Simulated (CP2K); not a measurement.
# CH3BCl2O (methoxydichloroborane): PM6

Aim: the vertical singlet–triplet gap of CH3BCl2O (methoxydichloroborane) at PM6, from 2 runs. 

The results are computed with CP2K 2026.2.

7 further runs of the same task are left out: 5 that didn't finish, 2 set aside as unsound or not needed.

## (1) The structure to begin with

CH3BCl2O: 8 atoms, total charge 0, spin state singlet. As SMILES, `COB(Cl)Cl`. The coordinates come from a PBE0-D4/def2-TZVP relaxation.

Bond lengths: C1–O2 1.417 Å, O2–B3 1.331 Å, B3–Cl4 1.752 Å, B3–Cl5 1.763 Å, C1–H6 1.090 Å, C1–H7 1.091 Å, C1–H8 1.091 Å. Angles: C1–O2–B3 126.0°, O2–B3–Cl4 118.1°, O2–B3–Cl5 123.2°, Cl4–B3–Cl5 118.7°, O2–C1–H6 107.8°, O2–C1–H7 111.7°, O2–C1–H8 108.7°, H6–C1–H7 109.9°, H6–C1–H8 109.2°, H7–C1–H8 109.6°.

## (2) A single-point energy at PM6

Input file molecule.inp:

```
&GLOBAL
  PROJECT molecule
  RUN_TYPE ENERGY
  PRINT_LEVEL MEDIUM
&END GLOBAL
&FORCE_EVAL
  METHOD QS
  &DFT
    &QS
      METHOD PM6
      EPS_DEFAULT 1.0E-10
      &SE
        &COULOMB
          CUTOFF [angstrom] 50
          RC_RANGE [angstrom] 0
        &END COULOMB
        &EXCHANGE
          CUTOFF [angstrom] 50
          RC_RANGE [angstrom] 0
        &END EXCHANGE
      &END SE
    &END QS
    &POISSON
      PERIODIC NONE
      POISSON_SOLVER ANALYTIC
    &END POISSON
    &SCF
      SCF_GUESS ATOMIC
      EPS_SCF 1.0E-07
      MAX_SCF 30
      &OT
        MINIMIZER DIIS
        PRECONDITIONER FULL_ALL
      &END OT
      &OUTER_SCF
        EPS_SCF 1.0E-07
        MAX_SCF 8
      &END OUTER_SCF
    &END SCF
    &PRINT
      &MOMENTS
        PERIODIC F
        REFERENCE COM
        MAX_MOMENT 1
      &END MOMENTS
      &MO_CUBES
        NLUMO 5
        NHOMO -1
        WRITE_CUBE F
      &END MO_CUBES
      &HIRSHFELD OFF
      &END HIRSHFELD
    &END PRINT
  &END DFT
  &SUBSYS
    &CELL
      ABC 13.7 15.6 16.3
      PERIODIC NONE
    &END CELL
    &COORD
      SCALED T
      C    0.51535401   0.43633013   0.60193865
      O    0.52798905   0.44254808   0.51588344
      B    0.54352920   0.51438141   0.47384663
      Cl   0.55593066   0.50683013   0.36709202
      Cl   0.55220073   0.61612500   0.52034356
      H    0.56098175   0.38387500   0.62383436
      H    0.53558759   0.49569551   0.63290798
      H    0.43901825   0.42150321   0.61468712
    &END COORD
  &END SUBSYS
&END FORCE_EVAL
```

Started as:

```bash
OMP_NUM_THREADS=1 cp2k.psmp -i molecule.inp -o molecule.out
```

Output:

```text
CP2K| version string:                                       CP2K version 2026.2
[...]
 GLOBAL| Method name                                                        CP2K
[...]
 GLOBAL| Run type                                                         ENERGY
[...]
                             - Atoms:                                          8
[...]
                             - Spherical basis functions:                     33
[...]
 Number of electrons:                                                         30
[...]
     1 OT DIIS     0.15E+00    0.0     0.29480772       -32.7031559470 -3.27E+01
[...]
     8 OT DIIS     0.15E+00    0.0     0.00000007       -37.5805164206 -4.33E-12
  *** SCF run converged in     8 steps ***
  Core-core repulsion energy [eV]:                           1949.87897733454292
  Core Hamiltonian energy [eV]:                             -1644.08427632000826
  Two-electron integral energy [eV]:                        -2656.82511772885300
  Electronic energy [eV]:                                   -2972.49683518443499
  Total energy [eV]:                                        -1022.61785784989195
  Atomic reference energy [eV]:                              1016.59514984997463
  Heat of formation [kcal/mol]:                              -138.88695691364074
[...]
 SE_DIPOLE| Moment [Debye]          0.45070608       1.20017194      -2.68040234
 SE_DIPOLE| Derivative [a.u.]       0.00000000       0.00000000       0.00000000
 *** WARNING in qs_scf_post_se.F:140 :: Printing of MO cube files not ***
 *** implemented for Semi-Empirical method.                           ***
 ENERGY| Total FORCE_EVAL ( QS ) energy [hartree]            -37.580516420648813
[...]
```

Wall time 1.9 s (1 thread of Intel Xeon at 2.70GHz, shared host); peak memory 0.19 GiB.

## (3) The triplet at the same level

Input file job.inp:

```
&GLOBAL
 PROJECT job
 RUN_TYPE ENERGY
 PRINT_LEVEL MEDIUM
&END GLOBAL
&FORCE_EVAL
 METHOD Quickstep
 &DFT
  MULTIPLICITY 3
  UKS T
  ! Quickstep
  &QS
   METHOD PM6
   EPS_DEFAULT 1.0E-10
   &SE
    &COULOMB
     CUTOFF [angstrom] 50
     RC_RANGE [angstrom] 0
    &END COULOMB
    &EXCHANGE
     CUTOFF [angstrom] 50
     RC_RANGE [angstrom] 0
    &END EXCHANGE
   &END SE
  &END QS
  &POISSON
   PERIODIC NONE
   POISSON_SOLVER ANALYTIC
  &END POISSON
  &SCF
   SCF_GUESS ATOMIC
   EPS_SCF 1.0E-07
   MAX_SCF 30
   &OT
    MINIMIZER DIIS
    PRECONDITIONER FULL_ALL
   &END OT
   &OUTER_SCF
    EPS_SCF 1.0E-07
    MAX_SCF 8
   &END OUTER_SCF
  &END SCF
  ! extra output
  &PRINT
   &MOMENTS
    PERIODIC F
    REFERENCE COM
    MAX_MOMENT 1
   &END MOMENTS
   &MO_CUBES
    NLUMO 5
    NHOMO -1
    WRITE_CUBE F
   &END MO_CUBES
   &HIRSHFELD OFF
   &END HIRSHFELD
  &END PRINT
 &END DFT
 ! structure
 &SUBSYS
  ! box in angstrom
  &CELL
   ABC 13.7 15.6 16.3
   PERIODIC NONE
  &END CELL
  &COORD
   SCALED T
   C    0.51535401   0.43633013   0.60193865
   O    0.52798905   0.44254808   0.51588344
   B    0.54352920   0.51438141   0.47384663
   Cl   0.55593066   0.50683013   0.36709202
   Cl   0.55220073   0.61612500   0.52034356
   H    0.56098175   0.38387500   0.62383436
   H    0.53558759   0.49569551   0.63290798
   H    0.43901825   0.42150321   0.61468712
  &END COORD
 &END SUBSYS
&END FORCE_EVAL
```

Started as:

```bash
OMP_NUM_THREADS=1 cp2k.psmp job.inp > job.out
```

Output:

```text
CP2K| version string:                                       CP2K version 2026.2
[...]
 GLOBAL| Method name                                                        CP2K
[...]
 GLOBAL| Run type                                                         ENERGY
[...]
                             - Atoms:                                          8
[...]
                             - Spherical basis functions:                     33
[...]
 Number of electrons:                                                         16
[...]
     1 OT DIIS     0.15E+00    0.0     0.13941708       -32.7709558974 -3.28E+01
[...]
    24 OT DIIS     0.15E+00    0.0     0.00000010       -37.4343959302 -1.64E-11
  *** SCF run converged in    24 steps ***
  Core-core repulsion energy [eV]:                           1949.87897733454292
  Core Hamiltonian energy [eV]:                             -1621.27697901973761
  Two-electron integral energy [eV]:                        -2694.48743082204783
  Electronic energy [eV]:                                   -2968.52069443076152
  Total energy [eV]:                                        -1018.64171709621837
  Atomic reference energy [eV]:                              1016.59514984997463
  Heat of formation [kcal/mol]:                               -47.19496561244933
[...]
 SE_DIPOLE| Moment [Debye]          0.26792146      -1.78654250      -4.36110363
 SE_DIPOLE| Derivative [a.u.]       0.00000000       0.00000000       0.00000000
 *** WARNING in qs_scf_post_se.F:140 :: Printing of MO cube files not ***
 *** implemented for Semi-Empirical method.                           ***
 ENERGY| Total FORCE_EVAL ( QS ) energy [hartree]            -37.434395930245472
[...]
```

It took 2.7 s on 1 thread of Intel Xeon at 2.70GHz, shared host; peak memory 0.19 GiB.

## (4) Summary of results

Level: PM6.

```
                                        quantity            value
                           singlet: total energy     -37.58052 Eh
                          singlet: dipole moment           2.97 D
                      singlet: heat of formation  -138.9 kcal/mol
                           triplet: total energy     -37.43440 Eh
                          triplet: dipole moment           4.72 D
                      triplet: heat of formation   -47.2 kcal/mol
vertical energy of the triplet above the singlet         3.976 eV
```

In words: At this shape the triplet lies 3.98 eV (92 kcal/mol) above the singlet.
